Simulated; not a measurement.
# Ga2SbN: phonon spectrum, part 2 of 4

The task, for Ga2SbN: find the equilibrium cell, relax to small forces and stress and compute the phonon dispersion and the harmonic thermodynamics.

DFT PBE, scalar-relativistic, plane waves, PAW. Earlier steps stand in the parts before. This is a trial structure built by rule; it need not be a known or stable form of this composition.

### 4 Full relaxation

File input.yaml:

```yaml
crystal:
  lattice:
    - [3.7038600403, 0.0, 0.0]
    - [-1.8519300202, 3.207636887, 0.0]
    - [0.0, 0.0, 6.6549889492]
  atoms:
    - { symbol: Ga, position: [0.3333333333, 0.6666666667, 0.079708247] }
    - { symbol: Ga, position: [0.6666666667, 0.3333333333, 0.4393526259] }
    - { symbol: Sb, position: [0.6666666667, 0.3333333333, 0.8576922208] }
    - { symbol: "N", position: [0.3333333333, 0.6666666667, 0.3732469064] }
basis:
  ecutwfc: 420
kpoints:
  mp_grid: { grid: [12, 12, 6] }
hamiltonian:
  xc: pbe
scf:
  occupations: { method: gaussian, width: 0.1 }
output:
  forces: true
  stress: true
  eigenvalues: true
  write_density: true
  write_potential: true
  elf: true
  volumetric_format: npy
relax:
  adjacent_minimum: "off"
  f_tol: 0.005
  max_steps: 80
  cell: { stress_tol: 0.05 }
```

Run with:

```console
dft run input.yaml --threads 4 --pin off --max-ram 12288MiB --backend cpu --events-out ev --progress --plain --runs-dir out
```

What it wrote:

```text
Warning: RAYON_NUM_THREADS=4 ignored (pool sized by the plan → 4); use --threads N
Engine: dft, x86_64-unknown-linux-gnu
Pseudopotentials: kind: paw
Pseudopotential: Ga, paw, valence charge 13, recommended cutoff 420 eV (normal), Ga.paw
Pseudopotential: Sb, paw, valence charge 15, recommended cutoff 420 eV (normal), Sb.paw
Pseudopotential: N, paw, valence charge 5, recommended cutoff 420 eV (normal), N.paw
Functional definition: PBE
  parameter kappa = 0.804
  parameter beta = 0.06672455060314922
  exchange = pbe_x(kappa = kappa, mu = beta*pi^2/3)
  correlation = pbe_c(beta = beta)
Crystal: 4 atoms, lattice volume = 79.066 Å³
Basis set: ecut = 420 eV, 1547 PW (Γ), exchange–correlation on 50×50×90 points (8 copies of the dense FFT grid, shifted against one another)
Bands: 28, of which v1, the nominal top of the filled ones, is band 23 counted from 1 (22 counted from 0)
Symmetry: 6 space group operations
Space group: P3m1 (ITA 156), of the structure as read, at distance tolerance 4.3e-5 Å
k-points: 100 of 864 (time reversal used)
Non-local potential: Ga, projectors of the file, l = 0: 2, l = 1: 2, l = 2: 3, l = 3: 1
Non-local potential: Sb, projectors of the file, l = 0: 2, l = 1: 2, l = 2: 2, l = 3: 2
Non-local potential: N, projectors of the file, l = 0: 2, l = 1: 2, l = 2: 1
PAW form: soft (Blöchl's): semilocal exchange-correlation on the pseudo side does not see the compensation charge
PAW one-centre angular grid: Ga, 590 points (default); XC on 64 Gauss nodes
PAW one-centre angular grid: Sb, 590 points (default); XC on 64 Gauss nodes
PAW one-centre angular grid: N, 110 points (default); XC on 64 Gauss nodes
Initial density: superposition of atomic densities (neutral atoms: chi_scale 0, normalization atom), corrected by the library's trained network
Initial wavefunctions: pseudopotential atomic-orbital guess
Functional: x = pbe(κ = 0.804, μ = 0.2195149727645171), c = pbe(β = 0.06672455060314922)
SCF iter   1: F=—  HF=-14433.699460 eV  |F-HF|=—  |Δ(HF+E_count)|=         —  Δρ=2.97e-3  dr2=1.06e-2  ethr=1.77e-3  ⟨swp⟩=5.9  Hψ=13054  notcnv=0
preconditioner: auto → LDOS  [metal: Δε(μ)=0.010 eV  Ē_g=14.303 eV  σ=0.100 eV  W_gap=0.06  n_scr=22 (ndim 8)  ℏωp=25.1 eV  f_vac=0.022  D(μ)=1.49/eV (n_scr^D=2)  β→1.0]
SCF iter   2: F=—  HF=-14433.698720 eV  |F-HF|=—  |Δ(HF+E_count)|=   7.41e-4  Δρ=1.47e-3  dr2=2.66e-3  ethr=2.31e-5  ⟨swp⟩=2.0  Hψ=5941  notcnv=0  defer=4
SCF iter   3: F=—  HF=-14433.698162 eV  |F-HF|=—  |Δ(HF+E_count)|=   5.58e-4  Δρ=4.21e-4  dr2=2.98e-4  ethr=5.79e-6  ⟨swp⟩=2.0  Hψ=5036  notcnv=0  defer=4
SCF iter   4: F=—  HF=-14433.698119 eV  |F-HF|=—  |Δ(HF+E_count)|=   4.24e-5  Δρ=1.61e-4  dr2=1.59e-5  ethr=6.48e-7  ⟨swp⟩=2.0  Hψ=5034  notcnv=0  defer=4
SCF iter   5: F=—  HF=-14433.698102 eV  |F-HF|=—  |Δ(HF+E_count)|=   1.78e-5  Δρ=4.19e-5  dr2=1.91e-6  ethr=3.45e-8  ⟨swp⟩=2.0  Hψ=5032  notcnv=0  defer=4
SCF iter   6: F=—  HF=-14433.698101 eV  |F-HF|=—  |Δ(HF+E_count)|=   4.20e-7  Δρ=1.72e-5  dr2=1.96e-7  ethr=4.16e-9  ⟨swp⟩=2.0  Hψ=4535  notcnv=0  defer=4
SCF iter   7: F=-14433.698101 eV  HF=-14433.698101 eV  |F-HF|=1.05e-8  |Δ(HF+E_count)|=   1.52e-8  Δρ=4.83e-6  dr2=2.27e-8  ethr=2.17e-10  ⟨swp⟩=11.7  Hψ=21305  notcnv=0
SCF 1 converged in 7 iterations: F = -14433.698101 eV  dr2 = 2.27e-8
relax step   1: F+E_penalty+E_count = -14433.69810123 eV  Δ(F+E_penalty+E_count) = +0.000e0 eV  max|allowed force component| = 3.920e-2 eV/Å  Δτ_max = 0.0000 Å  P = +0.287 GPa  Ω = 79.066 Å³  (7 SCF iters, dr2 threshold 1.00e-7 eV, accepted)
Crystal: 4 atoms, lattice volume = 79.586 Å³
Initial density: handed on by an earlier stage of this run
Initial wavefunctions: those handed on with the density
iter 1 solved again at ethr=1.26e-6 eV; its pass at ethr=3.10e-3 eV (dr2=5.80e-4 eV) is discarded
SCF iter   1: F=—  HF=-14433.698030 eV  |F-HF|=—  |Δ(HF+E_count)|=         —  Δρ=8.40e-4  dr2=5.49e-4  ethr=1.26e-6  ⟨swp⟩=2.0  Hψ=14103  notcnv=0
preconditioner: auto → LDOS  [metal: Δε(μ)=0.012 eV  Ē_g=14.271 eV  σ=0.100 eV  W_gap=0.07  n_scr=22 (ndim 8)  ℏωp=25.0 eV  f_vac=0.030  D(μ)=1.48/eV (n_scr^D=2)  β→1.0]
SCF iter   2: F=—  HF=-14433.697968 eV  |F-HF|=—  |Δ(HF+E_count)|=   6.22e-5  Δρ=3.08e-4  dr2=1.10e-4  ethr=1.19e-6  ⟨swp⟩=2.0  Hψ=4603  notcnv=0
SCF iter   3: F=—  HF=-14433.697925 eV  |F-HF|=—  |Δ(HF+E_count)|=   4.23e-5  Δρ=6.63e-5  dr2=8.14e-6  ethr=2.40e-7  ⟨swp⟩=2.0  Hψ=4597  notcnv=0
SCF iter   4: F=—  HF=-14433.697924 eV  |F-HF|=—  |Δ(HF+E_count)|=   1.09e-6  Δρ=2.34e-5  dr2=4.57e-7  ethr=1.77e-8  ⟨swp⟩=2.2  Hψ=4618  notcnv=0
SCF iter   5: F=-14433.697924 eV  HF=-14433.697924 eV  |F-HF|=2.46e-8  |Δ(HF+E_count)|=   7.78e-8  Δρ=6.33e-6  dr2=3.03e-8  ethr=7.96e-10  ⟨swp⟩=10.1  Hψ=21880  notcnv=0
SCF 2 converged in 5 iterations: F = -14433.697924 eV  dr2 = 3.03e-8
relax step   2: F+E_penalty+E_count = -14433.69792426 eV  Δ(F+E_penalty+E_count) = +1.770e-4 eV  max|allowed force component| = 5.042e-2 eV/Å  Δτ_max = 0.0106 Å  P = -0.018 GPa  Ω = 79.586 Å³  energy of the carried Pulay correction = -5.172e-4 eV  (5 SCF iters, dr2 threshold 3.66e-7 eV, accepted)
Crystal: 4 atoms, lattice volume = 79.455 Å³
iter 1 solved again at ethr=1.78e-7 eV; its pass at ethr=3.10e-3 eV (dr2=8.20e-5 eV) is discarded
SCF iter   1: F=—  HF=-14433.698321 eV  |F-HF|=—  |Δ(HF+E_count)|=         —  Δρ=3.39e-4  dr2=8.18e-5  ethr=1.78e-7  ⟨swp⟩=2.1  Hψ=13759  notcnv=0
preconditioner: auto → LDOS  [metal: Δε(μ)=0.013 eV  Ē_g=14.273 eV  σ=0.100 eV  W_gap=0.07  n_scr=22 (ndim 8)  ℏωp=25.0 eV  f_vac=0.029  D(μ)=1.48/eV (n_scr^D=2)  β→1.0]
SCF iter   2: F=—  HF=-14433.698298 eV  |F-HF|=—  |Δ(HF+E_count)|=   2.29e-5  Δρ=1.15e-4  dr2=1.69e-5  ethr=1.78e-7  ⟨swp⟩=2.0  Hψ=4609  notcnv=0
SCF iter   3: F=—  HF=-14433.698294 eV  |F-HF|=—  |Δ(HF+E_count)|=   4.62e-6  Δρ=2.68e-5  dr2=1.28e-6  ethr=3.68e-8  ⟨swp⟩=2.0  Hψ=4601  notcnv=0
SCF iter   4: F=-14433.698293 eV  HF=-14433.698293 eV  |F-HF|=5.39e-8  |Δ(HF+E_count)|=   1.64e-7  Δρ=9.66e-6  dr2=7.24e-8  ethr=3.45e-10  ⟨swp⟩=8.1  Hψ=21690  notcnv=0
SCF 3 converged in 4 iterations: F = -14433.698293 eV  dr2 = 7.24e-8
relax step   3: F+E_penalty+E_count = -14433.69829337 eV  Δ(F+E_penalty+E_count) = -3.691e-4 eV  max|allowed force component| = 5.075e-3 eV/Å  Δτ_max = 0.0045 Å  P = +0.027 GPa  Ω = 79.455 Å³  energy of the carried Pulay correction = -3.872e-4 eV  (4 SCF iters, dr2 threshold 1.59e-7 eV, accepted)
Crystal: 4 atoms, lattice volume = 79.470 Å³
iter 1 solved again at ethr=5.28e-9 eV; its pass at ethr=3.10e-3 eV (dr2=2.43e-6 eV) is discarded
SCF iter   1: F=—  HF=-14433.698299 eV  |F-HF|=—  |Δ(HF+E_count)|=         —  Δρ=5.37e-5  dr2=2.54e-6  ethr=5.28e-9  ⟨swp⟩=2.0  Hψ=13726  notcnv=0
SCF iter   2: F=—  HF=-14433.698284 eV  |F-HF|=—  |Δ(HF+E_count)|=   1.50e-5  Δρ=1.74e-5  dr2=3.64e-7  ethr=5.28e-9  ⟨swp⟩=2.0  Hψ=4608  notcnv=0
SCF iter   3: F=—  HF=-14433.698284 eV  |F-HF|=—  |Δ(HF+E_count)|=   8.94e-8  Δρ=4.44e-6  dr2=4.15e-8  ethr=7.91e-10  ⟨swp⟩=2.0  Hψ=4585  notcnv=0
SCF iter   4: F=—  HF=-14433.698284 eV  |F-HF|=—  |Δ(HF+E_count)|=   6.24e-9  Δρ=1.78e-6  dr2=2.31e-9  ethr=9.03e-11  ⟨swp⟩=2.0  Hψ=5101  notcnv=0
SCF iter   5: F=-14433.698284 eV  HF=-14433.698284 eV  |F-HF|=7.28e-11  |Δ(HF+E_count)|=  5.37e-10  Δρ=3.55e-7  dr2=1.66e-10  ethr=3.50e-12  ⟨swp⟩=7.0  Hψ=14826  notcnv=0
SCF 4 converged in 5 iterations: F = -14433.698284 eV  dr2 = 1.66e-10
relax step   4: F+E_penalty+E_count = -14433.69828380 eV  Δ(F+E_penalty+E_count) = +9.566e-6 eV  max|allowed force component| = 1.204e-3 eV/Å  Δτ_max = 0.0004 Å  P = +0.009 GPa  Ω = 79.470 Å³  energy of the carried Pulay correction = -4.024e-4 eV  (5 SCF iters, dr2 threshold 1.61e-9 eV, accepted)
Initial wavefunctions: pseudopotential atomic-orbital guess (no wavefunctions were taken with the density)
iter 1 solved again at ethr=2.48e-7 eV; its pass at ethr=3.10e-3 eV (dr2=1.14e-4 eV) is discarded
SCF iter   1: F=—  HF=-14433.698230 eV  |F-HF|=—  |Δ(HF+E_count)|=         —  Δρ=1.87e-4  dr2=6.34e-7  ethr=2.48e-7  ⟨swp⟩=2.3  Hψ=19109  notcnv=0
SCF iter   2: F=—  HF=-14433.698654 eV  |F-HF|=—  |Δ(HF+E_count)|=   4.24e-4  Δρ=7.57e-6  dr2=5.55e-8  ethr=1.38e-9  ⟨swp⟩=2.6  Hψ=5219  notcnv=0
SCF iter   3: F=—  HF=-14433.698654 eV  |F-HF|=—  |Δ(HF+E_count)|=   1.12e-8  Δρ=4.73e-6  dr2=1.25e-8  ethr=1.21e-10  ⟨swp⟩=2.0  Hψ=4603  notcnv=0
SCF iter   4: F=—  HF=-14433.698654 eV  |F-HF|=—  |Δ(HF+E_count)|=   3.99e-9  Δρ=1.04e-6  dr2=5.75e-10  ethr=2.73e-11  ⟨swp⟩=2.0  Hψ=4600  notcnv=0
SCF iter   5: F=—  HF=-14433.698654 eV  |F-HF|=—  |Δ(HF+E_count)|=  6.91e-11  Δρ=2.74e-7  dr2=9.57e-11  ethr=1.25e-12  ⟨swp⟩=2.0  Hψ=4593  notcnv=0
SCF iter   6: F=-14433.698654 eV  HF=-14433.698654 eV  |F-HF|=3.64e-12  |Δ(HF+E_count)|=  3.27e-11  Δρ=1.43e-7  dr2=1.89e-11  ethr=1.00e-12  ⟨swp⟩=6.0  Hψ=13435  notcnv=0
SCF 5 converged in 6 iterations: F = -14433.698654 eV  dr2 = 1.89e-11
relax step   5: F+E_penalty+E_count = -14433.69865353 eV  Δ(F+E_penalty+E_count) = -3.697e-4 eV  max|allowed force component| = 1.165e-3 eV/Å  Δτ_max = 0.0000 Å  P = +0.015 GPa  Ω = 79.470 Å³  stress off target by 1.92e-2 GPa  SCF on the basis re-selected at this cell (its energy is not comparable with the rows above)  (6 SCF iters)
basis re-selected at this cell: Δ(F+E_penalty+E_count) = -3.697e-4 eV, ΔP = +0.005 GPa vs the last step (what re-selecting the basis moved, of the pressure what is left beyond the Pulay correction that the steps carried, after the strain that the cell walked since its last selection, with what the two solves' SCF thresholds leave and, on support functions, any second-order correction that the steps lacked; it is no measure of the basis error at this ecutwfc). This SCF's stress stands 1.92e-2 GPa from its target on what of the cell is left free (relax.cell.stress_tol is 5.00e-2 GPa) and its largest allowed force component is 1.16e-3 eV/Å (relax.f_tol is 5.00e-3 eV/Å): within both
SCF converged after 6 iterations
Free energy (F): -14433.698654 eV
Harris-Foulkes:  -14433.698654 eV  (|F-HF|=3.64e-12)
Internal energy: -14433.691254 eV  (E = F + TS)
E sigma→0 (E₀):  -14433.694954 eV
Entropy (-TS):   -0.007400 eV (-1.850 meV/atom)
Fermi energy:    9.226096 eV
--- Per-component energies (eV) ---
  E_band       = -274.476332
  E_kinetic    = 563.747582
  E_local      = -5852.610237  (includes V_loc(G=0)·N_el)
  E_nonlocal   = 1260.173011
  E_hartree    = 2690.230335
  E_xc         = -334.714994
  E_vxc        = -286.013493  (∫ρ·V_xc dr)
  E_paw        = -8682.380407  (= ΣΔE_a)
  E_vpaw       = -1340.233798  (= ΣTr[D̂ρ^β])
  E_aug_tail   = -0.000163  (compensation charges beyond the density's cutoff)
  E_ewald      = -4078.136382
  E_smearing   = -0.007400  (= −TS)
  E_closure    = -0.000000  (closes the sum)
  Σ components = -14433.698654   (vs F -14433.698654, Δ=0.00e0)
--- Forces (eV/Å), atoms counted from 1 ---
  atom   1  Ga     0.00000000     0.00000000    -0.00042116
  atom   2  Ga    -0.00000000    -0.00000000     0.00116483
  atom   3  Sb    -0.00000000    -0.00000000     0.00036707
  atom   4  N     -0.00000000    -0.00000000    -0.00110995
  max |Σ_I F_I| component: 7.81e-7 eV/Å
--- Stress (GPa, compression-positive) ---
        0.019174      -0.000000      -0.000000
       -0.000000       0.019174       0.000000
       -0.000000       0.000000       0.006137
  P = ⅓ Tr σ = 0.0148 GPa (0.148 kbar)
--- Band table (eV; the first three rows and the last of 100) ---
  k-point 0: bands = ["-19.8127", "-19.8127", "-19.8007", "-19.7853", "-19.7853", "-7.1218", "-6.3980", "-6.3980", "-6.3516", "-6.3481", "-6.3481", "-6.1138", "-6.1138", "-6.0145", "-6.0145", "-5.4268", "-2.4992", "1.6375", "6.2086", "6.2086", "6.5330", "7.0405", "10.6457", "10.6457", "12.0459", "13.7826", "13.7826", "14.3789"]
  k-point 1: bands = ["-19.8127", "-19.8127", "-19.8007", "-19.7853", "-19.7853", "-7.1205", "-6.3979", "-6.3979", "-6.3483", "-6.3483", "-6.3468", "-6.1136", "-6.1136", "-6.0147", "-6.0147", "-5.4194", "-2.5829", "1.9068", "5.7715", "6.2132", "6.2132", "7.6068", "10.6238", "10.6238", "11.9233", "13.8484", "13.8484", "13.8898"]
  k-point 2: bands = ["-19.8127", "-19.8127", "-19.8007", "-19.7853", "-19.7853", "-7.1179", "-6.3978", "-6.3978", "-6.3486", "-6.3486", "-6.3372", "-6.1133", "-6.1133", "-6.0149", "-6.0149", "-5.4036", "-2.7383", "2.6143", "4.7008", "6.2225", "6.2225", "8.1157", "10.5807", "10.5807", "11.6292", "13.7710", "14.0325", "14.0325"]
  k-point 99: bands = ["-19.8124", "-19.8086", "-19.7841", "-19.7807", "-19.7805", "-7.0658", "-6.4294", "-6.3999", "-6.3674", "-6.3055", "-6.1572", "-6.1550", "-6.0880", "-6.0510", "-6.0422", "-4.5658", "0.2087", "1.8324", "2.4594", "3.9874", "5.3022", "5.7239", "7.3268", "10.2498", "10.5160", "11.4826", "12.4389", "14.0461"]
--- Relaxed structure (4 steps of the walk, 4 accepted, 1 SCFs on fresh bases) ---
  F+E_penalty+E_count = -14433.69865353 eV   max|allowed force component| = 1.165e-3 eV/Å   (the final SCF, on the basis selected at the relaxed cell)
  cell:  # Å, volume = 79.4704 Å³
    - [3.70895334303585, 2.890724051681731e-11, 1.203382514188726e-18]
    - [-1.8544766715429593, 3.212047816505812, -6.016912571068811e-19]
    - [2.1622030115614777e-18, -9.118399992162131e-30, 6.670705971774706]
  atoms:
    - { symbol: Ga, position: [0.33333333333333326, 0.6666666666666666, 0.07988730315279244] }
    - { symbol: Ga, position: [0.6666666666666666, 0.3333333333333333, 0.43874813946580105] }
    - { symbol: Sb, position: [0.6666666666666666, 0.3333333333333333, 0.858563366407096] }
    - { symbol: N, position: [0.33333333333333326, 0.6666666666666666, 0.3728011910743109] }
```

Wall time 14 s (4 threads of Intel Xeon 6975P-C (Granite Rapids), shared host); peak memory 0.58 GiB.

Step by step:

```csv
step,E - E(step 1) (eV/cell),largest force component (eV/Å),pressure (GPa),volume (Å³)
1,0.0000,0.0392,0.29,79.07
2,0.0002,0.0504,-0.02,79.59
3,-0.0002,0.0051,0.03,79.46
4,-0.0002,0.0012,0.01,79.47
5,-0.0006,0.0012,0.01,79.47
```

Step 1 is the start. Step 5 repeats the geometry before it on a plane-wave basis chosen anew for that cell, so its energy need not be comparable with the rows above.

|  | before | after | change |
| --- | --- | --- | --- |
| a (Å) | 3.704 | 3.709 | +0.1 % |
| b (Å) | 3.704 | 3.709 | +0.1 % |
| c (Å) | 6.655 | 6.671 | +0.2 % |
| volume (Å³/atom) | 19.77 | 19.87 | +0.5 % |
| shortest distance (Å) | 1.953 | 1.954 | 0.0 % |
| space group (0.01 Å) | P3m1 | P3m1 | same |

Forces and stress were held to the start's 6 operations: a distortion of lower symmetry was not tested.

Density in a lattice plane of the grid's cell (edges 3.71 and 6.67 Å, at 0.333 of the third edge), which holds Ga and Sb.

Ten even steps from '0' (0.03 e/Å³) to '9' (36.56 e/Å³):
```
00000000000000
00000000133100
00000000254100
00000000122000
00000000000000
00000000000000
00000000000000
00000000000000
00000000000000
00000000021000
00000000397100
00000000254100
00000000000000
00000000000000
00000000000000
00000000000000
00000000000000
00000000000000
00000000000000
00000000000000
```
Columns run along the first of these edges and rows up along the second, over one cell in 14 and 20 even steps from the bottom left corner. Atoms in the plane (fractional): Ga at (0.67, 0.44), Sb at (0.67, 0.86).

ELF in the same plane.

Ten even steps from '0' (0.00) to '9' (0.68):
```
87557864322357
76457653000135
65346652000035
74235653100246
73125775434567
52113688777788
31001468999986
10001245555554
21111233333333
33333333100233
45555332011123
46776432000133
56665433222333
34554333333333
23332222222222
22322211111111
33333322222223
43334455444455
64445677656677
86556886544578
```
Columns run along the first of these edges and rows up along the second, over one cell in 14 and 20 even steps from the bottom left corner. Atoms in the plane (fractional): Ga at (0.67, 0.44), Sb at (0.67, 0.86).

Both are smooth fields of the valence electrons: close to the nuclei they are not physical.

The highest ELF values outside the cores: 0.85 in the shell around N, 0.6 Å from N; 0.83 on the N–Ga line, 0.7 Å from N; 0.69 on the Ga–Sb line, 1.4 Å from Ga.

### 5 Changing settings: preconditioner kerker

File input.yaml:

```yaml
crystal:
  lattice:
    - [3.708953343, 0.0, 0.0]
    - [-1.8544766715, 3.2120478165, 0.0]
    - [0.0, 0.0, 6.6707059718]
  atoms:
    - { symbol: Ga, position: [0.3333333333, 0.6666666667, 0.0798873032] }
    - { symbol: Ga, position: [0.6666666667, 0.3333333333, 0.4387481395] }
    - { symbol: Sb, position: [0.6666666667, 0.3333333333, 0.8585633664] }
    - { symbol: "N", position: [0.3333333333, 0.6666666667, 0.3728011911] }
basis:
  ecutwfc: 420
kpoints:
  mp_grid: { grid: [12, 12, 6] }
hamiltonian:
  xc: pbe
scf:
  occupations: { method: gaussian, width: 0.1 }
  mixing: { preconditioner: kerker }
output:
  forces: true
  eigenvalues: true
  stress: true
```

Run with:

```console
dft run input.yaml --threads 4 --pin off --max-ram 12288MiB --backend cpu --events-out ev --progress --plain --runs-dir out
```

What it wrote, cut to the lines that bear on the results:

```text
Warning: RAYON_NUM_THREADS=4 ignored (pool sized by the plan → 4); use --threads N
[...]
[... 5 set-up lines as earlier in the session ...]
[...]
Crystal: 4 atoms, lattice volume = 79.470 Å³
[...]
  atom   1  Ga     0.00000000    -0.00000000    -0.00035321
  atom   2  Ga     0.00000000     0.00000000     0.00110993
  atom   3  Sb     0.00000000     0.00000000     0.00044345
  atom   4  N      0.00000000     0.00000000    -0.00110094
[...]
--- Stress (GPa, compression-positive) ---
        0.019133      -0.000000      -0.000000
       -0.000000       0.019133      -0.000000
       -0.000000      -0.000000       0.006078
  P = ⅓ Tr σ = 0.0148 GPa (0.148 kbar)
--- Band table (eV; the first three rows and the last of 100) ---
[... band rows left out ...]
[...]
```

Wall time 2.8 s (4 threads of Intel Xeon 6975P-C (Granite Rapids), shared host); peak memory 0.52 GiB.

| run | ending | energy change | pressure (GPa) | gap (eV) | force (eV/Å) | cycles | time |
| --- | --- | --- | --- | --- | --- | --- | --- |
| step 4 | converged | 0 | 0.0 | 0.00 | 0.00 | - | 14 s |
| variant | converged | 0.0 meV/atom | 0.0 | 0.00 | 0.00 | 9 | 2.8 s |

The changed mixing doesn't alter the result here (within 0.5 meV/atom).

The cell was built by a swap of N by Sb on half of its sites in GaN; it need not be the stable form of this composition.

(Part 2 of 4 ends here.)
